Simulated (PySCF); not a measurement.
# RhBr6 (-3): ligand-field states, part 2 of 3

PySCF 2.14.0. Atoms count from 0.

## (5) Ligand-field states: state-averaged CASSCF (bond length × 0.98) in water

The job: settings as JSON, then the geometry in Å.

```
{"job": {"kind": "lf", "basis": {"metal": "x2c-TZVPall", "ligand": "x2c-SVPall"}, "nevpt": true, "solvent": "water", "reuse": true}, "charge": -3, "metal": "Rh", "open_shell": "d6"}
Rh     0.000000     0.000000     0.000000
Br     0.000000     0.000000     2.474500
Br     0.000000     0.000000    -2.474500
Br     2.474500     0.000000     0.000000
Br    -2.474500     0.000000     0.000000
Br     0.000000     2.474500     0.000000
Br    -0.000000    -2.474500     0.000000
```

With the program's defaults for keys left out, this is: state-averaged CASSCF of the metal d shell, SC-NEVPT2 on the averaged canonical orbitals, state-interaction spin-orbit coupling.

What it wrote:

```text
basis functions 255, electrons 258, active (6e, 5o)
start from the orbitals of the previous structure
stage 1: DIIS on the effective Fock matrix, level shift 0.30
cycle   1  E = -20404.1488779525  dE = -2.040e+04  max|g| = 5.776e+00
cycle   2  E = -20405.5835366001  dE = -1.435e+00  max|g| = 3.111e-01
cycle   3  E = -20405.6249361181  dE = -4.140e-02  max|g| = 8.224e-02
cycle   4  E = -20405.6295963249  dE = -4.660e-03  max|g| = 3.011e-02
cycle   5  E = -20405.6303069249  dE = -7.106e-04  max|g| = 1.741e-02
cycle   6  E = -20405.6307409138  dE = -4.340e-04  max|g| = 1.094e-02
cycle   7  E = -20405.6308607012  dE = -1.198e-04  max|g| = 6.617e-03
cycle   8  E = -20405.6308684809  dE = -7.780e-06  max|g| = 4.727e-03
cycle   9  E = -20405.6309286123  dE = -6.013e-05  max|g| = 2.491e-03
cycle  10  E = -20405.6309404111  dE = -1.180e-05  max|g| = 1.863e-03
cycle  11  E = -20405.6309471726  dE = -6.761e-06  max|g| = 1.234e-03
cycle  12  E = -20405.6309468654  dE =  3.072e-07  max|g| = 1.362e-03
cycle  13  E = -20405.6309469393  dE = -7.387e-08  max|g| = 1.368e-03
cycle  14  E = -20405.6309476387  dE = -6.995e-07  max|g| = 1.277e-03
cycle  15  E = -20405.6309487121  dE = -1.073e-06  max|g| = 1.121e-03
cycle  16  E = -20405.6309480801  dE =  6.319e-07  max|g| = 1.214e-03
cycle  17  E = -20405.6309472794  dE =  8.008e-07  max|g| = 1.291e-03
cycle  18  E = -20405.6309455956  dE =  1.684e-06  max|g| = 1.370e-03
cycle  19  E = -20405.6309376342  dE =  7.961e-06  max|g| = 1.689e-03
cycle  20  E = -20405.6308924907  dE =  4.514e-05  max|g| = 4.279e-03
cycle  21  E = -20405.6306279779  dE =  2.645e-04  max|g| = 1.049e-02
cycle  22  E = -20405.6290676478  dE =  1.560e-03  max|g| = 2.571e-02
cycle  23  E = -20405.6204243707  dE =  8.643e-03  max|g| = 6.182e-02
cycle  24  E = -20405.5823987124  dE =  3.803e-02  max|g| = 1.338e-01
stage 2: quasi-Newton rotations from the point of smallest gradient
cycle  27  E = -20405.6309510006  dE = -2.289e-06  max|g| = 5.700e-04
cycle  28  E = -20405.6309523002  dE = -1.300e-06  max|g| = 1.945e-04
cycle  29  E = -20405.6309523647  dE = -6.454e-08  max|g| = 7.317e-05
cycle  30  E = -20405.6309523695  dE = -4.733e-09  max|g| = 1.404e-05
cycle  31  E = -20405.6309523699  dE = -4.002e-10  max|g| = 3.600e-06
converged average energy = -20405.6309523699

 mult deg   label        CASSCF/cm-1   NEVPT2/cm-1
   1   1   1A1g                0.0           0.0
   3   3   3T1g             8619.4       23254.3
   3   3   3T2g            12781.7       27208.9
   1   3   1T1g            13644.4       27917.6
   1   3   1T2g            21266.2       35155.4
   5   3   5T2g            13020.0       38802.7
   3   3   3T1g            24839.5       48485.9
   3   3   3T2g            25796.9       49452.0
   3   3   3T2g            30041.5       52163.9
   3   3   3T1g            29428.4       53422.4
   3   2   3Eg             29885.3       53865.8
   1   3   1T2g            31851.6       54576.3
   1   2   1Eg             32434.9       55766.5
   1   1   1A1g            33672.3       56934.5
   1   3   1T2g            37705.2       59077.8
   1   3   1T1g            37505.1       60116.1
   3   3   3T1g            40157.2       60331.6
   1   1   1A2g            38182.6       60416.6
   5   2   5Eg             31964.8       63378.2
   3   1   3A2g            40519.1       65098.8
   1   2   1Eg             45618.1       66604.7
   1   3   1T2g            47599.4       69046.6
   3   2   3Eg             44783.5       73443.7
   1   2   1Eg             52110.3       76239.2
   3   3   3T1g            48570.5       77195.8
   3   3   3T2g            49170.8       78014.2
   3   1   3A1g            49679.5       78480.3
   3   2   3Eg             51908.2       79486.4
   1   1   1A1g            55273.6       80765.7
   3   1   3A2g            57059.3       80868.2
   1   3   1T2g            55790.0       81405.5
   1   1   1A2g            55157.5       82359.4
   1   3   1T1g            57381.6       83820.4
   1   2   1Eg             67667.3       85072.1
   1   1   1A1g            69141.7       87219.4
   3   3   3T2g            64263.0       88357.4
   3   3   3T1g            64593.1       89361.4
   1   3   1T1g            70187.9       92918.1
   1   3   1T2g            69461.3       95007.7
   3   3   3T1g            75338.2      103115.7
   1   3   1T2g            89788.5      111253.3
   1   2   1Eg             85401.1      111671.2
   1   1   1A1g           105971.5      121499.6

spin-orbit levels / cm-1
      0.00  x1  1A1g 0.99
  22655.53  x2  3T1g 0.94 3T2g 0.05
  22775.03  x3  3T1g 0.98
  23514.74  x3  3T1g 0.93 3T2g 0.05
  24143.72  x1  3T1g 0.98
  26432.91  x3  3T2g 0.70 1T1g 0.23 3T1g 0.07
  27079.14  x2  3T2g 0.94 3T1g 0.06
  27764.92  x3  3T2g 0.98
  28137.68  x1  3T2g 1.00
  28578.99  x3  1T1g 0.75 3T2g 0.25
  35236.69  x3  1T2g 0.99
  37909.29  x3  5T2g 0.99
  38634.62  x3  5T2g 0.99
  38638.02  x2  5T2g 0.99
  39559.95  x3  5T2g 0.99
  39567.49  x3  5T2g 0.99
  39576.88  x1  5T2g 0.98
  47966.45  x2  3T1g 0.77 3T2g 0.19
  48362.60  x3  3T1g 0.88 3T2g 0.12
  48492.32  x3  3T1g 0.86 3T2g 0.12
  48599.37  x1  3T1g 0.97
  49402.38  x1  3T2g 0.96 3T2g 0.03
  49470.95  x3  3T2g 0.84 3T1g 0.11
  49706.42  x3  3T2g 0.85 3T1g 0.12
  49872.51  x2  3T2g 0.77 3T1g 0.20
  51908.53  x2  3T2g 0.83 3T1g 0.11
```

It took 2.1 min on 1 thread of Arm Neoverse V2, shared host; peak memory 0.91 GiB.

Warnings kept with the result: strongly covalent, metal-shell active space is small for this complex.

In short:

| quantity | value |
| --- | --- |
| spin-orbit constant ζ | 924 cm⁻¹ |

Powder susceptibility:

| T (K) | χT (cm³ K/mol) | μ(eff) |
| --- | --- | --- |
| 2 | 0.000 | 0.03 |
| 20 | 0.001 | 0.10 |
| 100 | 0.006 | 0.22 |
| 300 | 0.017 | 0.37 |

## (6) Ligand-field states: state-averaged CASSCF (bond length × 1.02) in water

The job: settings as JSON, then the geometry in Å.

```
{"job": {"kind": "lf", "basis": {"metal": "x2c-TZVPall", "ligand": "x2c-SVPall"}, "nevpt": true, "solvent": "water", "reuse": true}, "charge": -3, "metal": "Rh", "open_shell": "d6"}
Rh     0.000000     0.000000     0.000000
Br     0.000000     0.000000     2.575500
Br     0.000000     0.000000    -2.575500
Br     2.575500     0.000000     0.000000
Br    -2.575500     0.000000     0.000000
Br     0.000000     2.575500     0.000000
Br    -0.000000    -2.575500     0.000000
```

Method: state-averaged CASSCF of the metal d shell, SC-NEVPT2 on the averaged canonical orbitals, state-interaction spin-orbit coupling.

What it wrote:

```text
basis functions 255, electrons 258, active (6e, 5o)
start from the orbitals of the previous structure
stage 1: DIIS on the effective Fock matrix, level shift 0.30
cycle   1  E = -20403.9424550594  dE = -2.040e+04  max|g| = 5.582e+00
cycle   2  E = -20405.6220092256  dE = -1.680e+00  max|g| = 3.428e-01
cycle   3  E = -20405.6762727466  dE = -5.426e-02  max|g| = 9.184e-02
cycle   4  E = -20405.6829548874  dE = -6.682e-03  max|g| = 3.839e-02
cycle   5  E = -20405.6841227659  dE = -1.168e-03  max|g| = 2.378e-02
cycle   6  E = -20405.6848077893  dE = -6.850e-04  max|g| = 1.471e-02
cycle   7  E = -20405.6850108711  dE = -2.031e-04  max|g| = 8.640e-03
cycle   8  E = -20405.6849736328  dE =  3.724e-05  max|g| = 7.677e-03
cycle   9  E = -20405.6850836301  dE = -1.100e-04  max|g| = 4.620e-03
cycle  10  E = -20405.6851091132  dE = -2.548e-05  max|g| = 4.999e-03
cycle  11  E = -20405.6851369392  dE = -2.783e-05  max|g| = 4.050e-03
cycle  12  E = -20405.6851090763  dE =  2.786e-05  max|g| = 4.730e-03
cycle  13  E = -20405.6850693782  dE =  3.970e-05  max|g| = 5.534e-03
cycle  14  E = -20405.6849796607  dE =  8.972e-05  max|g| = 8.280e-03
cycle  15  E = -20405.6848087875  dE =  1.709e-04  max|g| = 1.119e-02
cycle  16  E = -20405.6844803058  dE =  3.285e-04  max|g| = 1.537e-02
cycle  17  E = -20405.6837856590  dE =  6.946e-04  max|g| = 2.182e-02
cycle  18  E = -20405.6826162061  dE =  1.169e-03  max|g| = 2.985e-02
stage 2: quasi-Newton rotations from the point of smallest gradient
cycle  21  E = -20405.6851686363  dE = -3.170e-05  max|g| = 2.181e-03
cycle  22  E = -20405.6851908045  dE = -2.217e-05  max|g| = 7.374e-04
cycle  23  E = -20405.6851917400  dE = -9.356e-07  max|g| = 3.088e-04
cycle  24  E = -20405.6851918219  dE = -8.187e-08  max|g| = 4.879e-05
cycle  25  E = -20405.6851918282  dE = -6.257e-09  max|g| = 1.576e-05
cycle  26  E = -20405.6851918285  dE = -3.638e-10  max|g| = 4.976e-06
converged average energy = -20405.6851918285

 mult deg   label        CASSCF/cm-1   NEVPT2/cm-1
   1   1   1A1g                0.0           0.0
   3   3   3T1g             4455.3       20246.4
   3   3   3T2g             8349.2       24563.4
   1   3   1T1g             9782.0       25168.0
   5   3   5T2g             4770.6       32321.2
   1   3   1T2g            16948.5       33281.7
   3   3   3T1g            16979.5       42374.1
   3   3   3T2g            18084.8       43386.7
   3   3   3T2g            22587.2       46229.6
   3   3   3T1g            21706.3       47572.0
   3   2   3Eg             22223.5       48090.6
   1   3   1T2g            24623.9       48519.5
   1   2   1Eg             24900.0       49984.2
   1   1   1A1g            26187.4       51214.3
   1   3   1T2g            30529.8       53443.2
   5   2   5Eg             20081.1       53701.3
   1   3   1T1g            29798.6       54544.0
   1   1   1A2g            30487.4       54958.3
   3   3   3T1g            32200.1       55425.0
   3   1   3A2g            31758.4       59312.7
   1   2   1Eg             37822.0       61878.5
   3   2   3Eg             33495.3       64131.3
   1   3   1T2g            39203.7       64484.7
   3   3   3T1g            37690.2       67600.8
   1   2   1Eg             42656.4       68789.0
   3   3   3T2g            38109.7       69025.8
   3   1   3A1g            38556.8       69529.0
   3   2   3Eg             40975.4       70572.2
   1   3   1T2g            45935.9       71663.8
   3   1   3A2g            47919.8       72660.1
   1   1   1A1g            44976.9       73264.0
   1   1   1A2g            44571.4       73441.1
   1   3   1T1g            46879.8       75064.0
   1   2   1Eg             60087.9       78419.6
   3   3   3T2g            53878.7       79886.5
   3   3   3T1g            53792.6       81164.9
   1   1   1A1g            61117.2       81194.0
   1   3   1T1g            59997.4       84607.7
   1   3   1T2g            58177.6       86636.2
   3   3   3T1g            61837.8       90937.2
   1   3   1T2g            77796.8       99939.7
   1   2   1Eg             71871.1      100084.9
   1   1   1A1g            94321.1      110495.0

spin-orbit levels / cm-1
      0.00  x1  1A1g 0.99
  19651.95  x2  3T1g 0.95 3T2g 0.05
  19765.05  x3  3T1g 0.98
  20543.07  x3  3T1g 0.93 3T2g 0.04
  21180.67  x1  3T1g 0.97
  23673.28  x3  3T2g 0.68 1T1g 0.25 3T1g 0.06
  24399.06  x2  3T2g 0.94 3T1g 0.05
  25118.77  x3  3T2g 0.98
  25525.08  x1  3T2g 1.00
  25921.60  x3  1T1g 0.72 3T2g 0.27
  31482.15  x3  5T2g 0.99
  32220.69  x3  5T2g 0.99
  32225.06  x2  5T2g 0.98
  33132.38  x3  5T2g 0.99
  33148.38  x3  5T2g 0.98
  33167.10  x1  5T2g 0.98
  33347.00  x3  1T2g 0.98
  41873.09  x2  3T1g 0.76 3T2g 0.21
  42291.96  x3  3T1g 0.88 3T2g 0.12
  42384.04  x3  3T1g 0.85 3T2g 0.13
  42484.05  x1  3T1g 0.97
  43516.70  x1  3T2g 0.96 3T2g 0.04
  43532.11  x3  3T2g 0.84 3T1g 0.11
  43638.19  x3  3T2g 0.85 3T1g 0.13
  43813.26  x2  3T2g 0.76 3T1g 0.22
  46009.91  x2  3T2g 0.83 3T1g 0.11
```

It took 1.8 min on 1 thread of Arm Neoverse V2, shared host; peak memory 0.9 GiB.

Warnings kept with the result: strongly covalent, metal-shell active space is small for this complex.

From this job:

| quantity | value |
| --- | --- |
| spin-orbit constant ζ | 960 cm⁻¹ |

Powder susceptibility:

| T (K) | χT (cm³ K/mol) | μ(eff) |
| --- | --- | --- |
| 2 | 0.000 | 0.03 |
| 20 | 0.002 | 0.11 |
| 100 | 0.007 | 0.24 |
| 300 | 0.022 | 0.42 |

## (7) Ligand-field states: state-averaged CASSCF (bond length × 1.05) in water

The job: settings as JSON, then the geometry in Å.

```
{"job": {"kind": "lf", "basis": {"metal": "x2c-TZVPall", "ligand": "x2c-SVPall"}, "nevpt": true, "solvent": "water", "reuse": true}, "charge": -3, "metal": "Rh", "open_shell": "d6"}
Rh     0.000000     0.000000     0.000000
Br     0.000000     0.000000     2.651300
Br     0.000000     0.000000    -2.651300
Br     2.651300     0.000000     0.000000
Br    -2.651300     0.000000     0.000000
Br     0.000000     2.651300     0.000000
Br    -0.000000    -2.651300     0.000000
```

Level: state-averaged CASSCF of the metal d shell, SC-NEVPT2 on the averaged canonical orbitals, state-interaction spin-orbit coupling.

What it wrote:

```text
basis functions 255, electrons 258, active (6e, 5o)
start from the orbitals of the previous structure
stage 1: DIIS on the effective Fock matrix, level shift 0.30
cycle   1  E = -20405.0162735500  dE = -2.041e+04  max|g| = 3.133e+00
cycle   2  E = -20405.6787145525  dE = -6.624e-01  max|g| = 2.117e-01
cycle   3  E = -20405.7024753244  dE = -2.376e-02  max|g| = 5.762e-02
cycle   4  E = -20405.7051981263  dE = -2.723e-03  max|g| = 2.953e-02
cycle   5  E = -20405.7064010138  dE = -1.203e-03  max|g| = 1.868e-02
cycle   6  E = -20405.7064251813  dE = -2.417e-05  max|g| = 1.252e-02
cycle   7  E = -20405.7062188612  dE =  2.063e-04  max|g| = 1.486e-02
cycle   8  E = -20405.7064048057  dE = -1.859e-04  max|g| = 1.162e-02
cycle   9  E = -20405.7065893208  dE = -1.845e-04  max|g| = 8.408e-03
cycle  10  E = -20405.7066177129  dE = -2.839e-05  max|g| = 9.042e-03
cycle  11  E = -20405.7065133747  dE =  1.043e-04  max|g| = 1.027e-02
cycle  12  E = -20405.7063383925  dE =  1.750e-04  max|g| = 1.284e-02
cycle  13  E = -20405.7058455203  dE =  4.929e-04  max|g| = 1.819e-02
cycle  14  E = -20405.7046531590  dE =  1.192e-03  max|g| = 2.703e-02
cycle  15  E = -20405.7024080953  dE =  2.245e-03  max|g| = 3.902e-02
stage 2: quasi-Newton rotations from the point of smallest gradient
cycle  18  E = -20405.7067721576  dE = -1.828e-04  max|g| = 4.946e-03
cycle  19  E = -20405.7069011386  dE = -1.290e-04  max|g| = 1.825e-03
cycle  20  E = -20405.7069075903  dE = -6.452e-06  max|g| = 7.388e-04
cycle  21  E = -20405.7069081372  dE = -5.468e-07  max|g| = 1.394e-04
cycle  22  E = -20405.7069081817  dE = -4.451e-08  max|g| = 3.338e-05
cycle  23  E = -20405.7069081840  dE = -2.365e-09  max|g| = 1.034e-05
cycle  24  E = -20405.7069081842  dE = -1.237e-10  max|g| = 1.293e-06
converged average energy = -20405.7069081842

 mult deg   label        CASSCF/cm-1   NEVPT2/cm-1
   1   1   1A1g                0.0           0.0
   3   3   3T1g             1844.3       18623.8
   3   3   3T2g             5472.5       23264.8
   1   3   1T1g             7352.7       23680.4
   5   3   5T2g             -298.5       28725.4
   1   3   1T2g            13991.9       32642.8
   3   3   3T1g            12101.0       38941.4
   3   3   3T2g            13302.5       39956.8
   3   3   3T2g            17996.3       42852.4
   3   3   3T1g            16899.4       44324.5
   3   2   3Eg             17456.0       44916.7
   1   3   1T2g            20212.6       44937.6
   1   2   1Eg             20214.7       46758.7
   1   1   1A1g            21531.2       48028.2
   5   2   5Eg             12810.2       48192.2
   1   3   1T2g            26073.2       50208.0
   1   3   1T1g            24933.2       51442.9
   1   1   1A2g            25612.5       51966.2
   3   3   3T1g            26963.1       53280.6
   3   1   3A2g            26096.7       55868.6
   3   2   3Eg             26554.6       58740.9
   1   2   1Eg             32639.9       59574.7
   3   3   3T1g            31200.8       61580.2
   1   3   1T2g            33611.4       61824.2
   3   3   3T2g            31335.6       63894.1
   1   2   1Eg             36907.4       63920.5
   3   1   3A1g            31722.3       64430.7
   3   2   3Eg             34261.8       65469.8
   1   3   1T2g            40198.9       66106.0
   3   1   3A2g            42515.8       68241.0
   1   1   1A2g            38125.9       68280.9
   1   1   1A1g            38487.7       68692.8
   1   3   1T1g            40448.5       70026.9
   1   2   1Eg             55463.5       74947.5
   3   3   3T2g            47514.0       74991.1
   3   3   3T1g            46991.3       76455.7
   1   1   1A1g            56055.7       77926.0
   1   3   1T1g            53712.8       79788.1
   1   3   1T2g            51103.0       81639.4
   3   3   3T1g            53889.2       83811.4
   1   2   1Eg             63712.9       93304.0
   1   3   1T2g            70692.1       93455.9
   1   1   1A1g            87378.1      103960.7

spin-orbit levels / cm-1
      0.00  x1  1A1g 0.99
  18031.62  x2  3T1g 0.95 3T2g 0.04
  18137.12  x3  3T1g 0.98
  18943.81  x3  3T1g 0.93 3T2g 0.03
  19581.71  x1  3T1g 0.96
  22247.84  x3  3T2g 0.64 1T1g 0.29 3T1g 0.05
  23065.03  x2  3T2g 0.94 3T1g 0.04
  23780.81  x3  3T2g 0.96
  24219.34  x1  3T2g 0.99
  24529.33  x3  1T1g 0.68 3T2g 0.30
  27943.07  x3  5T2g 0.97
  28690.56  x3  5T2g 0.97
  28692.49  x2  5T2g 0.97
  29574.41  x3  5T2g 0.99
  29596.84  x3  5T2g 0.98
  29624.75  x1  5T2g 0.97
  32686.08  x3  1T2g 0.98
  38441.14  x2  3T1g 0.74 3T2g 0.23
  38884.53  x3  3T1g 0.87 3T2g 0.12
  38937.45  x3  3T1g 0.83 3T2g 0.14
  39031.65  x1  3T1g 0.97
  40199.13  x3  3T2g 0.84 3T1g 0.14
  40208.45  x3  3T2g 0.84 3T1g 0.12
  40241.78  x1  3T2g 0.96 3T2g 0.04
  40386.73  x2  3T2g 0.74 3T1g 0.24
  42532.21  x3  3T2g 0.81 1T2g 0.07 3T1g 0.05
```

It took 1.7 min on 1 thread of Arm Neoverse V2, shared host; peak memory 0.91 GiB.

Warnings kept with the result: strongly covalent, metal-shell active space is small for this complex.

Key values:

| quantity | value |
| --- | --- |
| spin-orbit constant ζ | 980 cm⁻¹ |

Powder susceptibility:

| T (K) | χT (cm³ K/mol) | μ(eff) |
| --- | --- | --- |
| 2 | 0.000 | 0.04 |
| 20 | 0.002 | 0.12 |
| 100 | 0.009 | 0.26 |
| 300 | 0.025 | 0.45 |

[end of part 2 of 3]
